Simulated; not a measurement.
# C2H6BNO: geometry optimisation

Aim: relax C2H6BNO at this level.

Method: RKS PBE-D4/def2-SVP; program: unnamed code.

## 1. The starting structure

SMILES `OB1CCN1`, 11 atoms, charge 0, spin multiplicity 1.

Atoms are counted from 1 here; the program's logs count them from 0.

Bond lengths: O1–B2 1.370 Å, O1–H6 0.972 Å, B2–C3 1.611 Å, B2–N5 1.418 Å, C3–C4 1.563 Å, C3–H7 1.108 Å, C3–H8 1.108 Å, C4–N5 1.468 Å, C4–H9 1.115 Å, C4–H10 1.115 Å, N5–H11 1.020 Å. Angles: B2–O1–H6 111.5°, O1–B2–C3 139.0°, O1–B2–N5 129.2°, C3–B2–N5 91.7°, B2–C3–C4 82.9°, B2–C3–H7 117.6°, B2–C3–H8 117.6°, C4–C3–H7 114.2°, C4–C3–H8 114.2°, H7–C3–H8 108.6°, C3–C4–N5 91.9°, C3–C4–H9 114.1°, C3–C4–H10 114.1°, N5–C4–H9 114.2°, N5–C4–H10 114.2°, H9–C4–H10 108.0°, B2–N5–C4 93.5°, B2–N5–H11 139.8° and more.

Geometry (Å):

```xyz
11
C2H6BNO
O    -2.1600    0.5109    0.5565
B    -0.8807    0.2156    0.1647
C     0.5108   -0.2686    0.8175
C     1.0104   -0.1831   -0.6608
N    -0.3091    0.2531   -1.1329
H    -2.2734    0.3976    1.5150
H     0.5466   -1.2880    1.2511
H     1.0220    0.4287    1.5111
H     1.3474   -1.1578   -1.0836
H     1.8231    0.5619   -0.8243
H    -0.5718    0.4726   -2.0937
```

## 2. Relaxation

File input.yaml:

```yaml
crystal:
  periodic: [false, false, false]
  atoms:
    - { symbol: O, position_ang: [-2.159977, 0.51088, 0.556526] }
    - { symbol: B, position_ang: [-0.880682, 0.215626, 0.16468] }
    - { symbol: C, position_ang: [0.510807, -0.268571, 0.817454] }
    - { symbol: C, position_ang: [1.010366, -0.183147, -0.660761] }
    - { symbol: "N", position_ang: [-0.30908, 0.25313, -1.132854] }
    - { symbol: H, position_ang: [-2.273391, 0.397617, 1.514959] }
    - { symbol: H, position_ang: [0.546593, -1.288, 1.251124] }
    - { symbol: H, position_ang: [1.02197, 0.42873, 1.511068] }
    - { symbol: H, position_ang: [1.34744, -1.157776, -1.083603] }
    - { symbol: H, position_ang: [1.8231, 0.561906, -0.824283] }
    - { symbol: H, position_ang: [-0.571846, 0.472605, -2.09371] }
basis:
  gaussian: { orbitals: def2-SVP }
hamiltonian:
  xc: pbe
  dispersion: d4
output:
  forces: true
relax:
  f_tol: 0.003
  max_steps: 120
```

Run with:

```console
$ dft run input.yaml --threads 1 --pin off --max-ram 2560MiB --backend cpu --events-out ev --progress --plain --runs-dir out
```

Output:

```text
Warning: RAYON_NUM_THREADS=1 ignored (pool sized by the plan → 1); use --threads N
The last accepted step is kept in <dir> (removed where the run ends without a failure and the disk answers)
Engine: dft, x86_64-unknown-linux-gnu
Functional definition: PBE
  parameter kappa = 0.804
  parameter beta = 0.06672455060314922
  exchange = pbe_x(kappa = kappa, mu = beta*pi^2/3)
  correlation = pbe_c(beta = beta)
1133 factors; their error is unknown
mean field evaluation 1: about -6361.1636 eV, gradient 7.8e1 eV
mean field evaluation 2: about -6336.3933 eV, gradient 1.3e2 eV
mean field evaluation 4: about -6374.0968 eV, gradient 1.1e1 eV
mean field evaluation 8: about -6374.2768 eV, gradient 3.5e-1 eV
mean field evaluation 16: about -6374.2771 eV, gradient 1.2e-5 eV
mean field -6374.27707696 eV, -234.2503619381 hartree, gradient 1.2e-5 eV, S^2 0.000000; 0 other end points of the search recorded, 0 dependent functions left out
the calculation of the forces begins
reference -6374.27711007 eV, -234.2503631550 hartree; 19, 19 occupied and 81, 81 virtual orbitals, 1133 factors
relax step   1: F+E_penalty+E_count = -6374.46489596 eV  Δ(F+E_penalty+E_count) = +0.000e0 eV  max|allowed force component| = 2.753e-2 eV/Å  Δτ_max = 0.0000 Å  (28 SCF iters, accepted)
these checks for a lower state are left out or cut short: starts, cluster_reference, orbital_swaps, neighbouring_geometries, increment
1133 factors; their error is unknown
mean field -6374.27710032 eV, -234.2503627965 hartree, gradient 6.3e-6 eV, S^2 0.000000; 0 other end points of the search recorded, 0 dependent functions left out
the calculation of the forces begins
reference -6374.27713343 eV, -234.2503640133 hartree; 19, 19 occupied and 81, 81 virtual orbitals, 1133 factors
relax step   2: F+E_penalty+E_count = -6374.46492699 eV  Δ(F+E_penalty+E_count) = -3.102e-5 eV  max|allowed force component| = 1.495e-2 eV/Å  Δτ_max = 0.0011 Å  (23 SCF iters, accepted)
these checks for a lower state are left out or cut short: starts, cluster_reference, orbital_swaps, neighbouring_geometries, increment
1133 factors; their error is unknown
mean field -6374.27710010 eV, -234.2503627883 hartree, gradient 8.4e-5 eV, S^2 0.000000; 0 other end points of the search recorded, 0 dependent functions left out
the calculation of the forces begins
reference -6374.27713321 eV, -234.2503640052 hartree; 19, 19 occupied and 81, 81 virtual orbitals, 1133 factors
relax step   3: F+E_penalty+E_count = -6374.46493448 eV  Δ(F+E_penalty+E_count) = -7.489e-6 eV  max|allowed force component| = 5.409e-3 eV/Å  Δτ_max = 0.0008 Å  (20 SCF iters, accepted)
these checks for a lower state are left out or cut short: starts, cluster_reference, orbital_swaps, neighbouring_geometries, increment
1133 factors; their error is unknown
mean field -6374.27709996 eV, -234.2503627834 hartree, gradient 5.3e-5 eV, S^2 0.000000; 0 other end points of the search recorded, 0 dependent functions left out
the calculation of the forces begins
reference -6374.27713307 eV, -234.2503640003 hartree; 19, 19 occupied and 81, 81 virtual orbitals, 1133 factors
relax step   4: F+E_penalty+E_count = -6374.46493625 eV  Δ(F+E_penalty+E_count) = -1.772e-6 eV  max|allowed force component| = 2.069e-3 eV/Å  Δτ_max = 0.0006 Å  (20 SCF iters, accepted)
1133 factors; their error is unknown
mean field evaluation 32: about -6374.3334 eV, gradient 3.2e-1 eV
mean field -6374.27709996 eV, -234.2503627834 hartree, gradient 5.3e-5 eV, S^2 0.000000; 1 other end points of the search recorded, 0 dependent functions left out
the calculation of the forces begins
reference -6374.27713307 eV, -234.2503640003 hartree; 19, 19 occupied and 81, 81 virtual orbitals, 1133 factors
Total energy: -6374.46496936 eV, -234.2572668564 hartree
Atom 0 at    -2.160008     0.510901     0.556696 Å, force    -0.000547    -0.000007    -0.000926 eV/Å
Atom 1 at    -0.880555     0.215676     0.164372 Å, force    -0.001650     0.001289     0.002069 eV/Å
Atom 2 at     0.509748    -0.268249     0.818063 Å, force     0.001392    -0.001625    -0.000912 eV/Å
Atom 3 at     1.010026    -0.183225    -0.660254 Å, force     0.001055     0.000851     0.000427 eV/Å
Atom 4 at    -0.308998     0.253613    -1.132710 Å, force    -0.001403     0.000301    -0.000726 eV/Å
Atom 5 at    -2.272276     0.396926     1.515202 Å, force     0.000803    -0.000223     0.000259 eV/Å
Atom 6 at     0.546612    -1.287901     1.251094 Å, force    -0.000085    -0.000052     0.000265 eV/Å
Atom 7 at     1.022173     0.428982     1.510783 Å, force    -0.000342     0.000101    -0.000003 eV/Å
Atom 8 at     1.346197    -1.157563    -1.084407 Å, force    -0.000015    -0.000106     0.000471 eV/Å
Atom 9 at     1.822384     0.562073    -0.824100 Å, force     0.000365    -0.000173    -0.000089 eV/Å
Atom 10 at    -0.570003     0.471766    -2.094139 Å, force     0.000426    -0.000356    -0.000836 eV/Å
Dipole moment:     0.109454    -0.042775     0.082958 e Å
```

It took 11 s on 1 thread of Intel Xeon Platinum 8375C at 2.90GHz (Ice Lake), shared host; peak memory 0.17 GiB.

The steps of the relaxation:

```csv
step,energy from step 1 (eV),largest force component (eV/Å)
1,0.0000,0.0275
2,0.0000,0.0149
3,0.0000,0.0054
4,0.0000,0.0021
```

Bonds that changed most:

```csv
bond,before (Å),after (Å),change (Å)
B2–C3,1.611,1.611,-0.001
B2–N5,1.418,1.418,-0.000
C3–C4,1.563,1.563,+0.000
O1–B2,1.370,1.370,+0.000
N5–H11,1.020,1.020,-0.000
C4–N5,1.468,1.468,-0.000
C4–H10,1.115,1.115,-0.000
C4–H9,1.115,1.115,-0.000
```

## 3. Summary of results

```
             quantity      value
        energy gained  0.0000 eV
root mean square move    0.001 Å
        dipole moment     0.69 D
```

What this shows: Bond lengths: O1–B2 1.370 Å, O1–H6 0.972 Å, B2–C3 1.611 Å, B2–N5 1.418 Å, C3–C4 1.563 Å, C3–H7 1.108 Å, C3–H8 1.108 Å, C4–N5 1.468 Å, C4–H9 1.115 Å, C4–H10 1.115 Å, N5–H11 1.020 Å. Angles: B2–O1–H6 111.4°, O1–B2–C3 139.0°, O1–B2–N5 129.2°, C3–B2–N5 91.8°, B2–C3–C4 82.9°, B2–C3–H7 117.6°, B2–C3–H8 117.6°, C4–C3–H7 114.1°, C4–C3–H8 114.1°, H7–C3–H8 108.6°, C3–C4–N5 91.9°, C3–C4–H9 114.1°, C3–C4–H10 114.1°, N5–C4–H9 114.1°, N5–C4–H10 114.1°, H9–C4–H10 108.0°, B2–N5–C4 93.4°, B2–N5–H11 139.9° and more. No frequencies were computed here.
